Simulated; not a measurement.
# Mn2Co3Ge: what a guessed cell relaxes into, part 3 of 4

Aim: relax a trial structure of Mn2Co3Ge and see where it ends.

DFT PBE, scalar-relativistic, plane waves, PAW.

## 4. Final relaxation

The end of the coarse run is made exact in the group found at a tolerance of 0.06 Å and reduced to its primitive cell.

The input, input.yaml:

```yaml
crystal:
  lattice:
    - [1.9155230711, 1.1059277607, 6.7311082776]
    - [-1.9155230711, 1.1059277607, 6.7311082776]
    - [0.0, -2.2118555214, 6.7311082776]
  atoms:
    - { symbol: Mn, position: [0.3845526747, 0.3845526747, 0.3845526747], spin: 3.13 }
    - { symbol: Mn, position: [0.6154473253, 0.6154473253, 0.6154473253], spin: 3.13 }
    - { symbol: Co, position: [0.1256114617, 0.1256114617, 0.1256114617], spin: 1.87 }
    - { symbol: Co, position: [0.8743885383, 0.8743885383, 0.8743885383], spin: 1.87 }
    - { symbol: Co, position: [0.5, 0.5, 0.5], spin: 1.87 }
    - { symbol: Ge, position: [0.0, 0.0, 0.0], spin: -0.15 }
basis:
  ecutwfc: 420
kpoints:
  mp_grid: { grid: [12, 12, 12] }
hamiltonian:
  xc: pbe
scf:
  occupations: { method: gaussian, width: 0.1 }
output:
  forces: true
  stress: true
  eigenvalues: true
  populations: true
  write_density: true
  write_potential: true
  elf: true
  volumetric_format: npy
magnetization:
  spin_polarized: true
relax:
  adjacent_minimum: "off"
  f_tol: 0.01
  max_steps: 80
  cell: { stress_tol: 0.05 }
```

On the command line:

```sh
$ dft run input.yaml --threads 4 --pin off --max-ram 8192MiB --backend cpu --events-out ev --progress --plain --runs-dir out
```

Standard output:

```text
Warning: RAYON_NUM_THREADS=4 ignored (pool sized by the plan → 4); use --threads N
basis.fft_grid_basis auto: the FFT boxes are laid along the combinations [[1, -1, 0], [0, 1, 0], [0, -1, 1]] of the cell's own vectors, 3.831, 7.085 and 3.831 Å long. The dense box has 27×48×27 points. Along the cell's own vectors, as sized, it would have 48×48×48, 3.16 times as many. Of the 12 symmetry operations that the crystal satisfies within crystal.symmetry.tolerance (time reversal apart; of a slab, those that keep its plane) the dense box along the cell's own vectors carries 12, and the one as laid loses 8 of those. basis.fft_grid_basis: typed keeps the cell's own vectors: state it where this run's energies or levels are differenced outside the engine with another run's, or held beside a run that keeps those vectors. Those combinations have planes normal to reciprocal vector 3, as the cell's own vectors have. Each planar average written beside output.write_density, output.write_potential has a row for each plane of the box: 27. The volumetric files lie along those combinations, not along the cell's own vectors: a cube or XSF file states them, and fields.json those of NumPy files.
Engine: dft, x86_64-unknown-linux-gnu
Pseudopotentials: kind: paw
Pseudopotential: Mn, paw, valence charge 15, recommended cutoff 420 eV (normal), Mn.paw
Pseudopotential: Co, paw, valence charge 17, recommended cutoff 420 eV (normal), Co.paw
Pseudopotential: Ge, paw, valence charge 14, recommended cutoff 420 eV (normal), Ge.paw
Functional definition: PBE
  parameter kappa = 0.804
  parameter beta = 0.06672455060314922
  exchange = pbe_x(kappa = kappa, mu = beta*pi^2/3)
  correlation = pbe_c(beta = beta)
Crystal: 6 atoms, lattice volume = 85.556 Å³
Basis set: ecut = 420 eV, 1673 PW (Γ), FFT grids on a1−a2, a2, −a2+a3, exchange–correlation on 54×96×54 points (8 copies of the dense FFT grid, shifted against one another)
Bands: 65, of which v1, the nominal top of the filled ones, is band 48 counted from 1 (47 counted from 0)
Symmetry: 12 space group operations
Space group: R-3m (ITA 166), of the structure as read, at distance tolerance 4.4e-5 Å
Magnetic group: BNS 166.97 (UNI 1327), of the structure as read, at distance tolerance 4.4e-5 Å
k-points: 189 of 1728
Non-local potential: Mn, projectors of the file, l = 0: 3, l = 1: 2, l = 2: 3, l = 3: 1
Non-local potential: Co, projectors of the file, l = 0: 3, l = 1: 2, l = 2: 3, l = 3: 1
Non-local potential: Ge, projectors of the file, l = 0: 2, l = 1: 2, l = 2: 3, l = 3: 1
PAW form: soft (Blöchl's): semilocal exchange-correlation on the pseudo side does not see the compensation charge
PAW one-centre angular grid: Mn, 590 points (default); XC on 64 Gauss nodes
PAW one-centre angular grid: Co, 590 points (default); XC on 64 Gauss nodes
PAW one-centre angular grid: Ge, 590 points (default); XC on 64 Gauss nodes
Initial density: superposition of atomic densities (chi_scale 0.1, normalization cell)
Starting moments: Σ|m| = 12.02 μB on 6 of 6 sites
Initial wavefunctions: pseudopotential atomic-orbital guess
Functional: x = pbe(κ = 0.804, μ = 0.2195149727645171), c = pbe(β = 0.06672455060314922)
SCF iter   1: F=—  HF=-27463.953719 eV  |F-HF|=—  |Δ(HF+E_count)|=         —  Δρ=4.51e-2 (↑2.13e-2 ↓4.51e-2)  dr2=3.09e0  dr2_m=2.85e-1  M=11.048 μB ∫|m|=11.462 μB  β_m=0.30  ethr=3.10e-3  ⟨swp⟩=5.4  Hψ=76125  notcnv=0  defer=437
Mixer restart at iter 1: flushing history
preconditioner: auto → Kerker (q_TF=auto, 2.776 Å⁻¹)  [metal: Δε(μ)=0.000 eV  Ē_g=11.145 eV  σ=0.100 eV  W_gap=0.00  n_scr=28 (ndim 8)  ℏωp=29.8 eV  f_vac=0.000  D(μ)=7.65/eV (n_scr^D=104)]
spin=Collinear: Kerker preconditioning applied to the charge; magnetization (m = ρ↑ − ρ↓) channel mixes plain (no charge-response kernel on spin).
SCF iter   2: F=—  HF=-27464.848967 eV  |F-HF|=—  |Δ(HF+E_count)|=   8.95e-1  Δρ=2.30e-2 (↑1.68e-2 ↓2.30e-2)  dr2=1.56e0  dr2_m=1.85e-1  M=11.079 μB ∫|m|=11.580 μB  β_m=0.40  ethr=3.10e-3  ⟨swp⟩=2.0  Hψ=32089  notcnv=0  defer=2575
SCF iter   3: F=—  HF=-27467.047606 eV  |F-HF|=—  |Δ(HF+E_count)|=    2.20e0  Δρ=1.57e-2 (↑1.57e-2 ↓1.36e-2)  dr2=1.00e0  dr2_m=7.18e-2  M=11.000 μB ∫|m|=11.605 μB  β_m=0.70  ethr=1.64e-3  ⟨swp⟩=2.0  Hψ=28309  notcnv=0  defer=2575
SCF iter   4: F=—  HF=-27468.758296 eV  |F-HF|=—  |Δ(HF+E_count)|=    1.71e0  Δρ=1.50e-2 (↑1.50e-2 ↓1.41e-2)  dr2=8.15e-1  dr2_m=7.19e-3  M=10.818 μB ∫|m|=11.558 μB  β_m=0.65  ethr=1.05e-3  ⟨swp⟩=2.3  Hψ=32838  notcnv=0  defer=2542
SCF iter   5: F=—  HF=-27468.876221 eV  |F-HF|=—  |Δ(HF+E_count)|=   1.18e-1  Δρ=6.65e-3 (↑6.65e-3 ↓5.68e-3)  dr2=1.04e-1  dr2_m=4.59e-3  M=10.755 μB ∫|m|=11.548 μB  β_m=0.60  ethr=8.58e-4  ⟨swp⟩=2.1  Hψ=36197  notcnv=0  defer=2550
SCF iter   6: F=—  HF=-27468.861294 eV  |F-HF|=—  |Δ(HF+E_count)|=         —  Δρ=6.22e-3 (↑4.78e-3 ↓6.22e-3)  dr2=4.53e-2  dr2_m=7.39e-3  M=10.719 μB ∫|m|=11.515 μB  β_m=0.60  ethr=1.09e-4  ⟨swp⟩=2.2  Hψ=40282  notcnv=0  defer=2544
Mixer restart at iter 6: flushing history
SCF iter   7: F=—  HF=-27468.873351 eV  |F-HF|=—  |Δ(HF+E_count)|=   1.21e-2  Δρ=2.37e-3 (↑2.37e-3 ↓1.76e-3)  dr2=6.78e-3  dr2_m=2.17e-3  M=10.737 μB ∫|m|=11.532 μB  β_m=0.67  ethr=4.76e-5  ⟨swp⟩=2.0  Hψ=46545  notcnv=0  defer=2544
SCF iter   8: F=—  HF=-27468.872530 eV  |F-HF|=—  |Δ(HF+E_count)|=   8.22e-4  Δρ=3.04e-3 (↑1.92e-3 ↓3.04e-3)  dr2=1.61e-2  dr2_m=7.05e-4  M=10.744 μB ∫|m|=11.536 μB  β_m=0.74  ethr=7.14e-6  ⟨swp⟩=2.0  Hψ=44990  notcnv=0  defer=2544
SCF iter   9: F=—  HF=-27468.871806 eV  |F-HF|=—  |Δ(HF+E_count)|=   7.24e-4  Δρ=9.94e-4 (↑7.15e-4 ↓9.94e-4)  dr2=1.47e-3  dr2_m=1.15e-4  M=10.751 μB ∫|m|=11.541 μB  β_m=0.87  ethr=7.14e-6  ⟨swp⟩=2.0  Hψ=43374  notcnv=0  defer=2540
SCF iter  10: F=—  HF=-27468.872312 eV  |F-HF|=—  |Δ(HF+E_count)|=   5.07e-4  Δρ=8.11e-4 (↑8.11e-4 ↓6.88e-4)  dr2=9.64e-4  dr2_m=1.18e-4  M=10.754 μB ∫|m|=11.546 μB  β_m=0.79  ethr=1.54e-6  ⟨swp⟩=2.0  Hψ=43011  notcnv=0  defer=2540
SCF iter  11: F=—  HF=-27468.872180 eV  |F-HF|=—  |Δ(HF+E_count)|=   1.32e-4  Δρ=3.81e-4 (↑2.53e-4 ↓3.81e-4)  dr2=3.95e-4  dr2_m=7.46e-6  M=10.750 μB ∫|m|=11.542 μB  β_m=0.89  ethr=1.01e-6  ⟨swp⟩=2.1  Hψ=33095  notcnv=0  defer=2540
SCF iter  12: F=—  HF=-27468.872215 eV  |F-HF|=—  |Δ(HF+E_count)|=   3.54e-5  Δρ=5.29e-4 (↑3.99e-4 ↓5.29e-4)  dr2=4.53e-4  dr2_m=1.12e-5  M=10.749 μB ∫|m|=11.540 μB  β_m=0.64  ethr=4.16e-7  ⟨swp⟩=2.0  Hψ=42649  notcnv=0  defer=2540
SCF iter  13: F=—  HF=-27468.872170 eV  |F-HF|=—  |Δ(HF+E_count)|=   4.49e-5  Δρ=7.83e-5 (↑7.83e-5 ↓4.76e-5)  dr2=1.05e-5  dr2_m=1.18e-6  M=10.752 μB ∫|m|=11.543 μB  β_m=0.82  ethr=4.16e-7  ⟨swp⟩=2.0  Hψ=31737  notcnv=0  defer=2540
SCF iter  14: F=—  HF=-27468.872175 eV  |F-HF|=—  |Δ(HF+E_count)|=   4.17e-6  Δρ=5.31e-5 (↑1.73e-5 ↓5.31e-5)  dr2=2.35e-6  dr2_m=7.51e-7  M=10.751 μB ∫|m|=11.542 μB  β_m=0.91  ethr=1.11e-8  ⟨swp⟩=2.0  Hψ=32919  notcnv=0  defer=2540
SCF iter  15: F=—  HF=-27474.483916 eV  |F-HF|=—  |Δ(HF+E_count)|=         —  Δρ=2.77e-1 (↑2.77e-1 ↓2.70e-1)  dr2=1.18e-1  dr2_m=5.85e1  M=2.421 μB ∫|m|=9.741 μB  β_m=1.00  ethr=2.48e-9  ⟨swp⟩=2.0  Hψ=34225  notcnv=0  defer=2540
Mixer restart at iter 15: flushing history
SCF iter  16: F=—  HF=-27468.555154 eV  |F-HF|=—  |Δ(HF+E_count)|=    5.93e0  Δρ=4.36e-2 (↑1.85e-2 ↓4.36e-2)  dr2=3.77e-1  dr2_m=7.48e-1  M=2.051 μB ∫|m|=10.537 μB  β_m=0.91  ethr=5.26e-5  ⟨swp⟩=3.4  Hψ=59891  notcnv=0  defer=2541
SCF iter  17: F=—  HF=-27468.640824 eV  |F-HF|=—  |Δ(HF+E_count)|=   8.57e-2  Δρ=3.41e-2 (↑3.41e-2 ↓1.12e-2)  dr2=9.72e-1  dr2_m=1.14e-1  M=1.831 μB ∫|m|=10.808 μB  β_m=0.90  ethr=5.26e-5  ⟨swp⟩=2.9  Hψ=56828  notcnv=0  defer=2710
SCF iter  18: F=—  HF=-27468.676530 eV  |F-HF|=—  |Δ(HF+E_count)|=   3.57e-2  Δρ=2.71e-2 (↑1.67e-2 ↓2.71e-2)  dr2=8.97e-1  dr2_m=3.16e-2  M=1.857 μB ∫|m|=10.896 μB  β_m=0.74  ethr=5.26e-5  ⟨swp⟩=3.9  Hψ=61314  notcnv=0  defer=2804
SCF iter  19: F=—  HF=-27468.493363 eV  |F-HF|=—  |Δ(HF+E_count)|=   1.83e-1  Δρ=2.28e-3 (↑1.42e-3 ↓2.28e-3)  dr2=4.62e-3  dr2_m=2.06e-3  M=1.746 μB ∫|m|=10.998 μB  β_m=0.86  ethr=5.26e-5  ⟨swp⟩=2.5  Hψ=50527  notcnv=0  defer=2845
SCF iter  20: F=—  HF=-27468.493758 eV  |F-HF|=—  |Δ(HF+E_count)|=         —  Δρ=2.58e-3 (↑2.58e-3 ↓1.55e-3)  dr2=9.56e-3  dr2_m=8.72e-4  M=1.714 μB ∫|m|=10.993 μB  ethr=4.86e-6  ⟨swp⟩=2.0  Hψ=45837  notcnv=0  defer=2824
Mixer restart at iter 20: flushing history
SCF iter  21: F=—  HF=-27468.872175 eV  |F-HF|=—  |Δ(HF+E_count)|=         —  Δρ=3.55e-5 (↑1.61e-5 ↓3.55e-5)  dr2=1.62e-6  dr2_m=2.20e-7  M=10.751 μB ∫|m|=11.542 μB  β_m=0.86  ethr=2.48e-9  ⟨swp⟩=3.2  Hψ=63181  notcnv=0  defer=2300
SCF iter  22: F=—  HF=-27468.872175 eV  |F-HF|=—  |Δ(HF+E_count)|=   2.74e-8  Δρ=3.75e-5 (↑2.79e-5 ↓3.75e-5)  dr2=2.09e-6  dr2_m=3.18e-8  M=10.751 μB ∫|m|=11.542 μB  β_m=0.67  ethr=1.70e-9  ⟨swp⟩=2.0  Hψ=45986  notcnv=0  defer=2300
SCF iter  23: F=—  HF=-27468.872175 eV  |F-HF|=—  |Δ(HF+E_count)|=   2.20e-7  Δρ=6.58e-6 (↑6.58e-6 ↓3.29e-6)  dr2=4.55e-8  dr2_m=5.66e-9  M=10.751 μB ∫|m|=11.542 μB  β_m=0.65  ethr=1.70e-9  ⟨swp⟩=2.0  Hψ=42206  notcnv=0  defer=2301
SCF iter  24: F=—  HF=-27468.872175 eV  |F-HF|=—  |Δ(HF+E_count)|=   3.85e-9  Δρ=8.50e-6 (↑2.11e-6 ↓8.50e-6)  dr2=7.94e-8  dr2_m=1.07e-8  M=10.751 μB ∫|m|=11.542 μB  β_m=0.65  ethr=4.79e-11  ⟨swp⟩=2.0  Hψ=42210  notcnv=0  defer=2301
SCF iter  25: F=—  HF=-27468.872175 eV  |F-HF|=—  |Δ(HF+E_count)|=   1.47e-8  Δρ=4.70e-6 (↑1.88e-6 ↓4.70e-6)  dr2=3.25e-8  dr2_m=4.57e-9  M=10.751 μB ∫|m|=11.542 μB  β_m=0.74  ethr=4.79e-11  ⟨swp⟩=2.0  Hψ=34935  notcnv=0  defer=2301
SCF iter  26: F=-27468.872175 eV  HF=-27468.872175 eV  |F-HF|=3.74e-8  |Δ(HF+E_count)|=   1.84e-9  Δρ=5.86e-6 (↑2.71e-6 ↓5.86e-6)  dr2=4.21e-8  dr2_m=2.71e-9  M=10.751 μB ∫|m|=11.542 μB  ethr=3.42e-11  ⟨swp⟩=10.8  Hψ=164343  notcnv=0
SCF 1 converged in 26 iterations: F = -27468.872175 eV  dr2 = 4.21e-8
relax step   1: F+E_penalty+E_count = -27468.87217487 eV  Δ(F+E_penalty+E_count) = +0.000e0 eV  max|allowed force component| = 4.545e-2 eV/Å  Δτ_max = 0.0000 Å  P = -0.373 GPa  Ω = 85.556 Å³  (26 SCF iters, dr2 threshold 1.00e-7 eV, accepted)
[... 18 lines left out ...]
relax step   2: F+E_penalty+E_count = -27468.87282654 eV  Δ(F+E_penalty+E_count) = -6.517e-4 eV  max|allowed force component| = 3.142e-2 eV/Å  Δτ_max = 0.0033 Å  P = -0.146 GPa  Ω = 85.387 Å³  energy of the carried Pulay correction = +1.033e-4 eV  (9 SCF iters, dr2 threshold 3.88e-7 eV, accepted)
[... 17 lines left out ...]
relax step   3: F+E_penalty+E_count = -27468.87324179 eV  Δ(F+E_penalty+E_count) = -4.153e-4 eV  max|allowed force component| = 6.386e-3 eV/Å  Δτ_max = 0.0062 Å  P = +0.048 GPa  Ω = 85.234 Å³  energy of the carried Pulay correction = +1.967e-4 eV  (12 SCF iters, dr2 threshold 7.12e-8 eV, accepted)
[... 19 lines left out ...]
relax step   4: F+E_penalty+E_count = -27468.87315609 eV  Δ(F+E_penalty+E_count) = +8.570e-5 eV  max|allowed force component| = 1.675e-2 eV/Å  Δτ_max = 0.0028 Å  P = -0.111 GPa  Ω = 85.332 Å³  energy of the carried Pulay correction = +1.369e-4 eV  (13 SCF iters, dr2 threshold 1.03e-8 eV, rejected (line search))
[... 20 lines left out ...]
relax step   5: F+E_penalty+E_count = -27468.87325504 eV  Δ(F+E_penalty+E_count) = -1.325e-5 eV  max|allowed force component| = 2.111e-3 eV/Å  Δτ_max = 0.0014 Å  P = +0.012 GPa  Ω = 85.258 Å³  energy of the carried Pulay correction = +1.822e-4 eV  (15 SCF iters, accepted)
[... 26 lines left out ...]
relax step   6: F+E_penalty+E_count = -27468.87308874 eV  Δ(F+E_penalty+E_count) = +1.663e-4 eV  max|allowed force component| = 2.120e-3 eV/Å  Δτ_max = 0.0000 Å  P = +0.011 GPa  Ω = 85.258 Å³  stress off target by 1.07e-2 GPa  SCF on the basis re-selected at this cell (its energy is not comparable with the rows above)  (19 SCF iters)
basis re-selected at this cell: Δ(F+E_penalty+E_count) = +1.663e-4 eV, ΔP = -0.002 GPa vs the last step (what re-selecting the basis moved, of the pressure what is left beyond the Pulay correction that the steps carried, after the strain that the cell walked since its last selection, with what the two solves' SCF thresholds leave and, on support functions, any second-order correction that the steps lacked; it is no measure of the basis error at this ecutwfc). This SCF's stress stands 1.07e-2 GPa from its target on what of the cell is left free (relax.cell.stress_tol is 5.00e-2 GPa) and its largest allowed force component is 2.12e-3 eV/Å (relax.f_tol is 1.00e-2 eV/Å): within both
SCF converged after 19 iterations
Magnetization: 10.7246 μB (52.8623 up, 42.1377 down)
Absolute magnetization: 11.5097 μB (∫|ρ↑−ρ↓|, with the PAW one-centre terms)
Spin contamination: 0.2392 ħ² per cell (⟨S²⟩ above its minimum at these occupations)
Per-site moments (μB) at R_I (Å): [(2.8080897277311894, 0.9621834381530738), (2.8080897277311907, 0.9621834381530758), (1.621004346091219, 0.9740388027575342), (1.6210043460912174, 0.9740388027575355), (1.7764475857904736, 0.9621834381530738), (-0.13762797194380808, 1.0057946972127076)]
Free energy (F): -27468.873089 eV
Harris-Foulkes:  -27468.873089 eV  (|F-HF|=7.28e-12)
Internal energy: -27468.843510 eV  (E = F + TS)
E sigma→0 (E₀):  -27468.858299 eV
Entropy (-TS):   -0.029579 eV (-4.930 meV/atom)
Fermi energy:    14.182856 eV
--- Per-component energies (eV) ---
  E_band       = -1518.818594
  E_kinetic    = 2081.716890
  E_local      = -16527.034238  (includes V_loc(G=0)·N_el)
  E_nonlocal   = 2277.648685
  E_hartree    = 7004.629614
  E_xc         = -777.033446
  E_vxc        = -967.224295  (∫ρ·V_xc dr)
  E_paw        = -9175.537235  (= ΣΔE_a)
  E_vpaw       = -2393.185508  (= ΣTr[D̂ρ^β])
  E_aug_tail   = 0.000595  (compensation charges beyond the density's cutoff)
  E_ewald      = -12353.234375
  E_smearing   = -0.029579  (= −TS)
  E_closure    = 0.000000  (closes the sum)
  Σ components = -27468.873089   (vs F -27468.873089, Δ=0.00e0)
--- Forces (eV/Å), atoms counted from 1 ---
  atom   1  Mn     0.00000000     0.00000000     0.00075597
  atom   2  Mn    -0.00000000    -0.00000000    -0.00075597
  atom   3  Co    -0.00000000    -0.00000000    -0.00212012
  atom   4  Co     0.00000000     0.00000000     0.00212012
  atom   5  Co     0.00000000     0.00000000    -0.00000000
  atom   6  Ge     0.00000000    -0.00000000    -0.00000000
  max |Σ_I F_I| component: 4.34e-19 eV/Å
--- Stress (GPa, compression-positive) ---
        0.010705      -0.000000       0.000000
       -0.000000       0.010705       0.000000
        0.000000       0.000000       0.010522
  P = ⅓ Tr σ = 0.0106 GPa (0.106 kbar)
--- Band table (eV; the first three rows and the last of 378) ---
  k-point 0 ↑: bands = ["-82.0207", "-81.6542", "-81.6518", "-66.3141", "-66.3085", "-45.3474", "-45.3474", "-45.2049", "-44.9682", "-44.9440", "-44.9199", "-44.9199", "-44.8717", "-44.8717", "-35.1352", "-35.1352", "-35.1198", "-35.1198", "-34.9827", "-34.9457", "-9.9843", "-9.9843", "-9.9658", "-9.9346", "-9.9346", "3.5224", "7.9730", "8.7457", "10.1441", "10.1441", "10.3924", "10.3924", "10.6020", "10.7236", "10.7236", "10.7374", "11.4180", "11.4180", "11.5794", "11.5794", "12.2855", "12.2855", "12.4961", "12.6114", "12.6500", "12.6500", "12.9320", "12.9320", "13.3096", "13.4315", "13.4315", "13.6251", "13.6251", "18.1618", "18.1618", "19.4873", "19.9330", "20.0380", "21.0252", "21.0252", "22.6921", "22.6921", "22.9009", "22.9009", "23.9084"]
[... 3 lines left out ...]
--- Relaxed structure (5 steps of the walk, 4 accepted, 1 SCFs on fresh bases) ---
  F+E_penalty+E_count = -27468.87308874 eV   max|allowed force component| = 2.120e-3 eV/Å   (the final SCF, on the basis selected at the relaxed cell)
  cell:  # Å, volume = 85.2579 Å³
    - [1.9108376611783149, 1.1032226380589747, 6.740567410612651]
    - [-1.9108376611783149, 1.1032226380589747, 6.740567410612651]
    - [-5.1849635678548935e-19, -2.2064452761179494, 6.740567410612651]
  atoms:
    - { symbol: Mn, position: [0.38465036800899866, 0.38465036800899866, 0.38465036800899866] }
    - { symbol: Mn, position: [0.6153496319910016, 0.6153496319910016, 0.6153496319910016] }
    - { symbol: Co, position: [0.1250751815060618, 0.1250751815060618, 0.1250751815060618] }
    - { symbol: Co, position: [0.8749248184939385, 0.8749248184939385, 0.8749248184939385] }
    - { symbol: Co, position: [0.5, 0.5, 0.5] }
    - { symbol: Ge, position: [-2.1228143906013197e-35, 3.907678959785061e-36, 2.6410854931251487e-35] }
--- Löwdin populations: 6 sites ---
  site symbol       q [e]    m [muB]
     0     Mn     14.5162     3.1209
     1     Mn     14.5162     3.1209
     2     Co     16.7257     1.6061
     3     Co     16.7257     1.6061
     4     Co     16.8151     1.7859
     5     Ge     14.8088    -0.3722
  spilling = 0.009391 (of n_electrons = 95.000000)
```

It took 8.2 min on 4 threads of Intel Xeon at 2.70GHz, shared host; peak memory 2.3 GiB.

Step by step:

```csv
step,energy from step 1 (eV/cell),largest force component (eV/Å),pressure (GPa),volume (Å³)
1,0.0000,0.0455,-0.37,85.56
2,-0.0007,0.0314,-0.15,85.39
3,-0.0011,0.0064,0.05,85.23
4,-0.0010,0.0167,-0.11,85.33
5,-0.0011,0.0021,0.01,85.26
6,-0.0009,0.0021,0.01,85.26
```

Step 1 is the start. Step 6 repeats the geometry before it on a plane-wave basis chosen anew for that cell, so its energy need not be comparable with the rows above. Step 4 was tried and not accepted.

Lengths and angles in the start's conventional setting:

|  | before | after | change |
| --- | --- | --- | --- |
| a (Å) | 3.831 | 3.822 | -0.2 % |
| b (Å) | 3.831 | 3.822 | -0.2 % |
| c (Å) | 20.193 | 20.222 | +0.1 % |
| volume (Å³/atom) | 14.26 | 14.21 | -0.3 % |
| shortest distance (Å) | 2.331 | 2.333 | +0.1 % |
| space group (0.01 Å) | R-3m | R-3m | same |

The run keeps the 12 symmetry operations of the start, so it could not have lowered the symmetry.

By site:

| atom | moment in the atom's sphere (μB) | Löwdin electrons |
| --- | --- | --- |
| Mn1 | 2.81 | 14.52 |
| Mn2 | 2.81 | 14.52 |
| Co3 | 1.62 | 16.73 |
| Co4 | 1.62 | 16.73 |
| Co5 | 1.78 | 16.82 |
| Ge6 | -0.14 | 14.81 |

The Löwdin counts miss 0.89 of the 95 electrons, which the atomic orbitals do not span, so they are no charges.

Axes a, b and c in the maps are those of this run's conventional cell (a, b, c = 3.822, 3.822, 20.222 Å).

Density in a lattice plane of the grid's cell (edges 3.82 and 20.22 Å, at 0.000 of the third edge), which holds Mn and Co and Ge.

Ten even steps from ' ' (0.04 e/Å³) to '@' (56.97 e/Å³):
```
            
..          
..          
            
            
            
            
::          
            
@@          
            
::          
            
            
            
            
..          
..          
            
@@          
```
Columns run along the first of these edges and rows up along the second, over one cell in 6 and 20 even steps from the bottom left corner. Atoms in the plane (fractional): Mn at (0.00, 0.38), Mn at (0.00, 0.62), Co at (0.00, 0.13), Co at (0.00, 0.87), Co at (0.00, 0.50), Ge at (0.00, 0.00).

ELF in the same plane.

Values, 12 rows by 6 columns:
```
0.17 0.19 0.26 0.14 0.26 0.19
0.15 0.18 0.32 0.23 0.32 0.18
0.07 0.14 0.27 0.32 0.27 0.14
0.12 0.22 0.53 0.50 0.53 0.22
0.45 0.21 0.26 0.20 0.26 0.21
0.98 0.38 0.32 0.30 0.32 0.38
0.45 0.21 0.26 0.20 0.26 0.21
0.12 0.22 0.53 0.50 0.53 0.22
0.07 0.14 0.27 0.32 0.27 0.14
0.15 0.18 0.32 0.23 0.32 0.18
0.17 0.19 0.26 0.14 0.26 0.19
0.29 0.25 0.53 0.33 0.53 0.25
```
Columns run along the first of these edges and rows up along the second, over one cell in 6 and 12 even steps from the bottom left corner. Atoms in the plane (fractional): Mn at (0.00, 0.38), Mn at (0.00, 0.62), Co at (0.00, 0.13), Co at (0.00, 0.87), Co at (0.00, 0.50), Ge at (0.00, 0.00).

Both are smooth fields of the valence electrons: close to the nuclei they are not physical.

Spin density (up less down) in a lattice plane of the grid's cell (edges 3.82 and 20.22 Å, at 0.000 of the third edge), which holds Mn and Co and Ge.

Values in e/Å³, 12 rows by 6 columns:
```
 0.17  0.02  0.01  0.03  0.01  0.02
 0.19  0.02 -0.01  0.00 -0.01  0.02
 0.00  0.00  0.01  0.01  0.01  0.00
 0.11  0.03 -0.01 -0.02 -0.01  0.03
 0.79  0.14  0.01  0.00  0.01  0.14
 8.00  0.35 -0.01 -0.01 -0.01  0.35
 0.79  0.14  0.01  0.00  0.01  0.14
 0.11  0.03 -0.01 -0.02 -0.01  0.03
 0.00  0.00  0.01  0.01  0.01  0.00
 0.19  0.02 -0.01  0.00 -0.01  0.02
 0.17  0.02  0.01  0.03  0.01  0.02
 0.04 -0.03 -0.01  0.01 -0.01 -0.03
```
Columns run along the first of these edges and rows up along the second, over one cell in 6 and 12 even steps from the bottom left corner. Atoms in the plane (fractional): Mn at (0.00, 0.38), Mn at (0.00, 0.62), Co at (0.00, 0.13), Co at (0.00, 0.87), Co at (0.00, 0.50), Ge at (0.00, 0.00).

Outside the cores ELF peaks at 0.55 beside Ge, off the lines to its neighbours, 1.2 Å from Ge.

(Part 3 of 4 ends here.)
